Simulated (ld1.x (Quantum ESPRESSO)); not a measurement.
# A TM potential for Cm, from input to tests

Task: generate the file, and judge it by its errors in other configurations, its logarithmic derivatives, its ghosts and its cutoff.

Program: ld1.x (Quantum ESPRESSO) 7.5. Reference atom: LDA (PZ), fully relativistic, spherical and spin-unpolarised. All values are calculated.

## 1. The atom and the settings

Typed settings, in words:

- element: curium (Cm, Z = 96)
- type: norm-conserving Troullier–Martins (Kleinman–Bylander form)
- frozen core: [Xe] 4f14 5d10 6s2
- valence charge: 16
- reference configuration: 5f7 6p6 6d1 7s2 7p0
- partial waves: 7s (bound): rc 2.35 bohr; 6p (bound): rc 2.90 bohr; 5f (bound): rc 1.35 bohr; 6d (bound): rc 4.10 bohr
- local potential: the d channel
- core correction: Bessel-smoothed model core inside 0.85 bohr

The outer shells as boxes (Hund's rule for the drawing; the calculation is spin-unpolarised):

```
[Xe] core
4f [↑↓][↑↓][↑↓][↑↓][↑↓][↑↓][↑↓]
5d [↑↓][↑↓][↑↓][↑↓][↑↓]
6s [↑↓]
5f [↑ ][↑ ][↑ ][↑ ][↑ ][↑ ][↑ ]
6p [↑↓][↑↓][↑↓]
6d [↑ ][  ][  ][  ][  ]
7s [↑↓]
7p [  ][  ][  ]
```

The nodes and maxima of the atom's own shells, from an earlier all-electron run, set the scale for the radii.

All-electron outer shells of the reference configuration (LDA (PZ), scalar-relativistic, ld1.x):

| shell | level (eV) | outermost node (bohr) | outermost maximum (bohr) |
| --- | --- | --- | --- |
| 5d | -121.03 | 0.40 | 0.73 |
| 6s | -56.28 | 0.71 | 1.23 |
| 6p | -26.10 | 0.82 | 1.49 |
| 5f | -6.92 | 0.40 | 0.91 |
| 7s | -4.71 | 1.60 | 3.23 |
| 6d | -2.18 | 0.98 | 2.25 |
| 7p | -1.18 | 2.06 | 4.76 |

## 2. Generation

File Cm.in:

```
 &input
   title='Cm', zed=96., rel=2, dft='PZ', iswitch=3,
   config='[Rn] 5f7 6d1 7s2 7p0', rel_dist='average',
   nld=7, rlderiv=4.45, eminld=-4.0, emaxld=5.0, deld=0.02
 /
 &inputp
   pseudotype=2, tm=.true., lloc=2,
   nlcc=.true., new_core_ps=.true., rcore=0.85,
   file_pseudopw='Cm.UPF', file_wfcaegen='ae.wfc', file_wfcncgen='nc.wfc', file_beta='beta', file_chi='chi'
 /
4
7S  1  0   2.00   0.00  2.35  2.35  0.0
6P  2  1   6.00   0.00  2.90  2.90  0.0
5F  4  3   7.00   0.00  1.35  1.35  0.0
6D  3  2   1.00   0.00  4.10  4.10  0.0
 &test
   configts(1)='5f7 6p6 6d1 7s2 7p0'
 /
```

Command:

```
$ ld1.x < Cm.in > Cm.out
```

What the program wrote to Cm.out (without the banner and most projector matrices):

```text
     Program LD1 v.7.5
 classical turning point too close to mesh           7           0          -1
 classical turning point too close to mesh           7           1           1
 classical turning point too close to mesh           7           1          -2
 classical turning point too close to mesh           5           3           3
 classical turning point too close to mesh           5           3          -4
 classical turning point too close to mesh           6           2           2
 classical turning point too close to mesh           6           2          -3
 classical turning point too close to mesh           7           1          -2
 state nlj           6           2   1.5000000000000000       not converged
 state nlj           6           2   2.5000000000000000       not converged
 state nlj           7           1  0.50000000000000000       not converged
 state nlj           7           1   1.5000000000000000       not converged
 state nlj           5           3   2.5000000000000000       not converged
 state nlj           5           3   3.5000000000000000       not converged
 state nlj           6           2   1.5000000000000000       not converged
 state nlj           6           2   2.5000000000000000       not converged
 state nlj           7           1  0.50000000000000000       not converged
 state nlj           7           1   1.5000000000000000       not converged
     --------------------------- All-electron run ----------------------------

     Cm
     dirac relativistic calculation

     atomic number is 96.00
     dft =PZ   lsd =0 sic =0 latt =0  beta=0.20 tr2=1.0E-14
     Exchange-correlation= PZ
                           (   1   1   0   0   0   0   0)
     mesh =1295 r(mesh) = 100.54967 a.u. xmin = -7.00 dx = 0.01250
     1 Ry =  13.60569312 eV, c = 137.03599908

     n l j   nl                  e(Ry)          e(Ha)          e(eV)
     Spin orbit split results
     1 0 0.5 1S 1( 2.00)     -9448.1857     -4724.0928   -128549.1150
     2 0 0.5 2S 1( 2.00)     -1793.8313      -896.9156    -24406.3179
     2 1 0.5 2P 1( 2.00)     -1731.8285      -865.9143    -23562.7275
     2 1 1.5 2P 1( 4.00)     -1383.4684      -691.7342    -18823.0461
     3 0 0.5 3S 1( 2.00)      -459.1216      -229.5608     -6246.6676
     3 1 0.5 3P 1( 2.00)      -430.9970      -215.4985     -5864.0132
     3 1 1.5 3P 1( 4.00)      -349.8299      -174.9149     -4759.6781
     4 0 0.5 4S 1( 2.00)      -120.0018       -60.0009     -1632.7076
     4 1 0.5 4P 1( 2.00)      -107.1973       -53.5986     -1458.4935
     4 1 1.5 4P 1( 4.00)       -85.5610       -42.7805     -1164.1172
     3 2 1.5 3D 1( 4.00)      -306.1421      -153.0711     -4165.2761
     3 2 2.5 3D 1( 6.00)      -290.0920      -145.0460     -3946.9028
     5 0 0.5 5S 1( 2.00)       -27.3799       -13.6899      -372.5222
     5 1 0.5 5P 1( 2.00)       -22.2416       -11.1208      -302.6119
     5 1 1.5 5P 1( 4.00)       -16.8160        -8.4080      -228.7928
     4 2 1.5 4D 1( 4.00)       -65.4396       -32.7198      -890.3514
     4 2 2.5 4D 1( 6.00)       -61.5240       -30.7620      -837.0766
     6 0 0.5 6S 1( 2.00)        -4.1111        -2.0555       -55.9343
     5 2 1.5 5D 1( 4.00)        -9.3337        -4.6668      -126.9914
     5 2 2.5 5D 1( 6.00)        -8.5247        -4.2624      -115.9848
     4 3 2.5 4F 1( 6.00)       -35.0027       -17.5014      -476.2362
     4 3 3.5 4F 1( 8.00)       -33.9452       -16.9726      -461.8480
     6 1 0.5 6P 1( 2.00)        -2.5904        -1.2952       -35.2443
     6 1 1.5 6P 1( 4.00)        -1.7112        -0.8556       -23.2826
     5 3 2.5 5F 1( 3.00)        -0.5542        -0.2771        -7.5405
     5 3 3.5 5F 1( 4.00)        -0.4514        -0.2257        -6.1421
     6 2 1.5 6D 1( 0.40)        -0.1881        -0.0940        -2.5589
     6 2 2.5 6D 1( 0.60)        -0.1454        -0.0727        -1.9780
     7 0 0.5 7S 1( 2.00)        -0.3466        -0.1733        -4.7154
     7 1 0.5 7P 1( 0.00)        -0.1275        -0.0637        -1.7341
     7 1 1.5 7P 1( 0.00)        -0.0761        -0.0381        -1.0355
     Averaged results
     1 0     1S 1( 2.00)     -9448.1857     -4724.0928   -128549.1150
     2 0     2S 1( 2.00)     -1793.8313      -896.9156    -24406.3179
     2 1     2P 1( 6.00)     -1499.5884      -749.7942    -20402.9399
     3 0     3S 1( 2.00)      -459.1216      -229.5608     -6246.6676
     3 1     3P 1( 6.00)      -376.8856      -188.4428     -5127.7898
     4 0     4S 1( 2.00)      -120.0018       -60.0009     -1632.7076
     4 1     4P 1( 6.00)       -92.7731       -46.3866     -1262.2427
     3 2     3D 1(10.00)      -296.5121      -148.2560     -4034.2521
     5 0     5S 1( 2.00)       -27.3799       -13.6899      -372.5222
     5 1     5P 1( 6.00)       -18.6245        -9.3122      -253.3992
     4 2     4D 1(10.00)       -63.0902       -31.5451      -858.3865
     6 0     6S 1( 2.00)        -4.1111        -2.0555       -55.9343
     5 2     5D 1(10.00)        -8.8483        -4.4242      -120.3874
     4 3     4F 1(14.00)       -34.3984       -17.1992      -468.0144
     6 1     6P 1( 6.00)        -2.0043        -1.0021       -27.2698
     5 3     5F 1( 7.00)        -0.4955        -0.2477        -6.7414
     6 2     6D 1( 1.00)        -0.1625        -0.0812        -2.2103
     7 0     7S 1( 2.00)        -0.3466        -0.1733        -4.7154
     7 1     7P 1( 0.00)        -0.0932        -0.0466        -1.2684

     final scf error:  6.0E-15 reached in  40 iterations

     Etot =  -62701.835570 Ry,  -31350.917785 Ha, -853101.933016 eV

     Ekin =   78939.419605 Ry,   39469.709803 Ha, 1074025.518459 eV
     Encl = -163852.487098 Ry,  -81926.243549 Ha,-2229326.656889 eV
     Eh   =   23217.126027 Ry,   11608.563014 Ha,  315885.091926 eV
     Exc  =   -1005.894105 Ry,    -502.947053 Ha,  -13685.886512 eV

     normalization and overlap integrals

     s(1S/1S) =  1.000000  <r> =   0.0128  <r2> =    0.0002  r(max) =   0.0075
     s(2S/2S) =  1.000000  <r> =   0.0528  <r2> =    0.0034  r(max) =   0.0450
     s(2P/2P) =  1.000000  <r> =   0.0425  <r2> =    0.0023  r(max) =   0.0325
     s(2P/2P) =  1.000000  <r> =   0.0533  <r2> =    0.0035  r(max) =   0.0417
     s(3S/3S) =  1.000000  <r> =   0.1379  <r2> =    0.0219  r(max) =   0.1285
     s(3P/3P) =  1.000000  <r> =   0.1292  <r2> =    0.0196  r(max) =   0.1192
     s(3P/3P) =  1.000000  <r> =   0.1486  <r2> =    0.0257  r(max) =   0.1368
     s(4S/4S) =  1.000000  <r> =   0.2986  <r2> =    0.1008  r(max) =   0.2860
     s(4P/4P) =  1.000000  <r> =   0.2962  <r2> =    0.1000  r(max) =   0.2824
     s(4P/4P) =  1.000000  <r> =   0.3340  <r2> =    0.1267  r(max) =   0.3161
     s(3D/3D) =  1.000000  <r> =   0.1278  <r2> =    0.0192  r(max) =   0.1052
     s(3D/3D) =  1.000000  <r> =   0.1334  <r2> =    0.0208  r(max) =   0.1106
     s(5S/5S) =  1.000000  <r> =   0.6131  <r2> =    0.4205  r(max) =   0.5831
     s(5P/5P) =  1.000000  <r> =   0.6345  <r2> =    0.4524  r(max) =   0.5979
     s(5P/5P) =  1.000000  <r> =   0.7147  <r2> =    0.5736  r(max) =   0.6691
     s(4D/4D) =  1.000000  <r> =   0.3289  <r2> =    0.1246  r(max) =   0.3044
     s(4D/4D) =  1.000000  <r> =   0.3399  <r2> =    0.1329  r(max) =   0.3121
     s(6S/6S) =  1.000000  <r> =   1.3457  <r2> =    2.0243  r(max) =   1.2345
     s(5D/5D) =  1.000000  <r> =   0.7893  <r2> =    0.7077  r(max) =   0.7212
     s(5D/5D) =  1.000000  <r> =   0.8172  <r2> =    0.7585  r(max) =   0.7395
     s(4F/4F) =  1.000000  <r> =   0.3251  <r2> =    0.1233  r(max) =   0.2653
     s(4F/4F) =  1.000000  <r> =   0.3304  <r2> =    0.1272  r(max) =   0.2686
     s(6P/6P) =  1.000000  <r> =   1.5007  <r2> =    2.5355  r(max) =   1.3306
     s(6P/6P) =  1.000000  <r> =   1.7603  <r2> =    3.4996  r(max) =   1.5460
     s(5F/5F) =  1.000000  <r> =   1.2156  <r2> =    1.8259  r(max) =   0.9145
     s(5F/5F) =  1.000000  <r> =   1.2577  <r2> =    1.9706  r(max) =   0.9260
     s(6D/6D) =  1.000000  <r> =   3.0165  <r2> =   11.0413  r(max) =   2.1938
     s(6D/6D) =  1.000000  <r> =   3.2861  <r2> =   13.1932  r(max) =   2.3353
     s(7S/7S) =  1.000000  <r> =   3.7949  <r2> =   16.3216  r(max) =   3.2322
     s(7P/7P) =  1.000000  <r> =   5.0714  <r2> =   29.5921  r(max) =   4.1502
     s(7P/7P) =  1.000000  <r> =   6.1093  <r2> =   43.0384  r(max) =   5.0061

     ------------------------ End of All-electron run ------------------------

     --------------------- Generating NC pseudopotential ---------------------

      Generating local pot.: lloc=2, j= 1.50, matching radius rcloc =   4.1000

      Generating local pot.: lloc=2, j= 2.50, matching radius rcloc =   4.1000

      Computing core charge for nlcc:

       r > 0.86 : true rho core
      Core charge pseudized with two Bessel functions
      Integrated core pseudo-charge :  32.04

     Fully relativistic calculation: |psi|^2

     Wfc 7S LC norm =  0.99995927 SC norm =  0.00003980 missing  0.00000093

     Wfc 6P LC norm =  0.99971677 SC norm =  0.00028323 missing  0.00000000

     Wfc 6P LC norm =  0.99979459 SC norm =  0.00020540 missing  0.00000001

     Wfc 5F LC norm =  0.99957926 SC norm =  0.00042074 missing  0.00000000

     Wfc 5F LC norm =  0.99960084 SC norm =  0.00039914 missing  0.00000003

      Wfc   7S  rcut= 2.365  Using Troullier-Martins method

      Wfc   6P  rcut= 2.888  Using Troullier-Martins method

      Wfc   6P  rcut= 2.888  Using Troullier-Martins method

      Wfc   5F  rcut= 1.364  Using Troullier-Martins method

      Wfc   5F  rcut= 1.364  Using Troullier-Martins method

     ------------------- End of pseudopotential generation -------------------

 classical turning point too close to mesh           7           0          -1
 classical turning point too close to mesh           7           1           1
 classical turning point too close to mesh           7           1          -2
 classical turning point too close to mesh           5           3           3
 classical turning point too close to mesh           5           3          -4
 classical turning point too close to mesh           6           2           2
 classical turning point too close to mesh           6           2          -3
 classical turning point too close to mesh           7           1          -2
 state nlj           6           2   1.5000000000000000       not converged
 state nlj           6           2   2.5000000000000000       not converged
 state nlj           7           1  0.50000000000000000       not converged
 state nlj           7           1   1.5000000000000000       not converged
 state nlj           5           3   2.5000000000000000       not converged
 state nlj           5           3   3.5000000000000000       not converged
 state nlj           6           2   1.5000000000000000       not converged
 state nlj           6           2   2.5000000000000000       not converged
 state nlj           7           1  0.50000000000000000       not converged
 state nlj           7           1   1.5000000000000000       not converged
     [... the all-electron block is printed once more ...]


     Computing logarithmic derivative in   4.44563
     Computing logarithmic derivative in   4.44563
     Computing the partial wave expansion
     R is outside the sphere for l=    0 j= 0.50
     R is outside the sphere for l=    1 j= 0.50
     R is outside the sphere for l=    1 j= 1.50
       no projector for channel:   2
       no projector for channel:   2
     R is outside the sphere for l=    3 j= 2.50
     R is outside the sphere for l=    3 j= 3.50

     ---------------------- Testing the pseudopotential ----------------------

     Cm
     dirac relativistic calculation

     atomic number is 96.00   valence charge is 16.00
     dft =PZ   lsd =0 sic =0 latt =0  beta=0.20 tr2=1.0E-14
     mesh =1295 r(mesh) = 100.54967 xmin = -7.00 dx = 0.01250

     n l  j  nl             e AE (Ry)       e PS (Ry)    De AE-PS (Ry)
     4 3 2.5 5F   1( 3.00)       -0.55422       -0.55414       -0.00008
     4 3 3.5 5F   1( 4.00)       -0.45144       -0.45146        0.00003
     2 1 0.5 6P   1( 2.00)       -2.59041       -2.59041       -0.00000
     2 1 1.5 6P   1( 4.00)       -1.71124       -1.71124        0.00000
     3 2 1.5 6D   1( 0.40)       -0.18807       -0.16128       -0.02679  !
     3 2 2.5 6D   1( 0.60)       -0.14538       -0.16128        0.01590  !
     1 0 0.5 7S   1( 2.00)       -0.34658       -0.34658       -0.00000
     3 1 0.5 7P   1( 0.00)       -0.12746       -0.13387        0.00642  !
     3 1 1.5 7P   1( 0.00)       -0.07611       -0.07889        0.00278

     eps = 9.6E-15  iter = 16

     Etot =  -62701.835570 Ry,  -31350.917785 Ha, -853101.933016 eV
     Etotps =  -248.948687 Ry,    -124.474344 Ha,   -3387.119442 eV

     Ekin =     118.596629 Ry,      59.298314 Ha,    1613.589335 eV
     Encl =    -288.891682 Ry,    -144.445841 Ha,   -3930.571565 eV
     Ehrt =     134.045851 Ry,      67.022926 Ha,    1823.786717 eV
     Ecxc =    -127.415488 Ry,     -63.707744 Ha,   -1733.576028 eV
     (Ecc =    -101.231198 Ry,     -50.615599 Ha,   -1377.320614 eV)
     Epseu=     -85.283998 Ry,     -42.641999 Ha,   -1160.347901 eV

     ---------------------- End of pseudopotential test ----------------------
```

Run time: 3.8 s. Hardware: 1 thread, shared host. This counts the later configuration tests of the new file too.

(Continued in part 2 of 2.)
